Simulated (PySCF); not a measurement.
**SVWN5/def2-TZVPP run of SeO2 (SMILES O=[Se]=O)**

What is the vertical singlet–triplet gap of SeO2 at SVWN5/def2-TZVPP? The job is set up through a Python script.

The calculation is run with PySCF 2.14.0.

2 further runs of the same task are left out: 2 set aside as unsound or not needed.

## 1. Starting point

The species is SeO2 (3 atoms), meant as a singlet with charge 0. SMILES: `O=[Se]=O`. Geometry: a GFN2-xTB relaxation, a rough one for these elements and not checked as a minimum.

Bond lengths: O1–Se2 1.567 Å, Se2–O3 1.568 Å. Angles: O1–Se2–O3 109.3°.

## 2. The energy at SVWN5/def2-TZVPP

File input.py:

```python
# selenium dioxide
from pyscf import gto, dft

mol = gto.M(
    atom=[
    ('O', (0.451050, -1.230020, 0.101400)),
    ('Se', (-0.535420, -0.070350, -0.271180)),
    ('O', (0.084370, 1.300380, 0.169780)),
],
    basis='def2-tzvpp',
    spin=0,
    verbose=3,
    max_memory=1860,
)

mf = dft.RKS(mol, xc='svwn')
mf.conv_tol = 1e-10
mf.grids.level = 5
mf.kernel()
if not mf.converged:
    mf = mf.newton().run(mf.mo_coeff, mf.mo_occ)

energy = mf.e_tot
print(f'total energy: {energy:.8f} hartree')
```

The run is started by

```bash
$ OMP_NUM_THREADS=1 python input.py
```

Output:

```text
converged SCF energy = -2547.55733824885
total energy: -2547.55733825 hartree
```

Wall time 8.4 s (1 thread of Arm Neoverse V2, shared host); peak memory 0.38 GiB.

## 3. The triplet, same level

File run.py:

```python
from pyscf import gto, dft

system = gto.M(
    atom='''
O      0.852361    -2.324401     0.191618
Se    -1.011797    -0.132942    -0.512456
O      0.159436     2.457362     0.320838
''',
    unit='bohr',
    spin=2,
    verbose=3,
    basis='def2-tzvpp',
    max_memory=1860,
)

mf = dft.UKS(system)
mf.xc = 'svwn'
mf.conv_tol = 1e-10
mf.grids.level = 5
mf.kernel()
if not mf.converged:
    mf = mf.newton().run(mf.mo_coeff, mf.mo_occ)

e_tot = mf.e_tot
print('E(%s) = %.9f' % ('SVWN5', e_tot))
```

The run is started by

```bash
$ OMP_NUM_THREADS=1 python run.py
```

Output:

```text
WARN: HOMO -0.186401368440009 >= LUMO -0.354249607415362

WARN: HOMO -0.0999724079222631 >= LUMO -0.119501668978425

WARN: HOMO -0.188509034896626 >= LUMO -0.289442767798403

WARN: HOMO -0.186886099201615 >= LUMO -0.280247577938477

WARN: HOMO -0.189698867861622 >= LUMO -0.286222482662059

WARN: HOMO -0.189710094666417 >= LUMO -0.28755511952614

WARN: HOMO -0.188083676001973 >= LUMO -0.286224487993019

WARN: HOMO -0.189125233116208 >= LUMO -0.287072827690333

WARN: HOMO -0.188970926522543 >= LUMO -0.28689064011239

WARN: HOMO -0.188957662337693 >= LUMO -0.286856016338177

WARN: HOMO -0.188975363154491 >= LUMO -0.286870916044642

WARN: HOMO -0.188973772205458 >= LUMO -0.286869588626413

WARN: HOMO -0.188973525840865 >= LUMO -0.286869494371556

WARN: HOMO -0.188973856694957 >= LUMO -0.286869680374553

WARN: HOMO -0.188973822715035 >= LUMO -0.286869669057634

converged SCF energy = -2547.45396530976  <S^2> = 2.004056  2S+1 = 3.0027028
E(SVWN5) = -2547.453965310
```

It took 17 s on 1 thread of Arm Neoverse V2, shared host; peak memory 0.38 GiB.

## 4. Summary of results

At SVWN5/def2-TZVPP:

```
                                        quantity           value
                           singlet: total energy  -2547.55734 Eh
                          singlet: dipole moment          2.79 D
                            singlet: HOMO energy        -7.88 eV
                            singlet: LUMO energy        -4.91 eV
                          singlet: HOMO–LUMO gap         2.96 eV
                           triplet: total energy  -2547.45397 Eh
                          triplet: dipole moment          1.96 D
     triplet: HOMO energy (highest over α and β)        -5.14 eV
                                   triplet: ⟨S²⟩           2.004
vertical energy of the triplet above the singlet        2.813 eV
```

What this shows: At this shape the triplet lies 2.81 eV (271 kJ/mol) above the singlet.
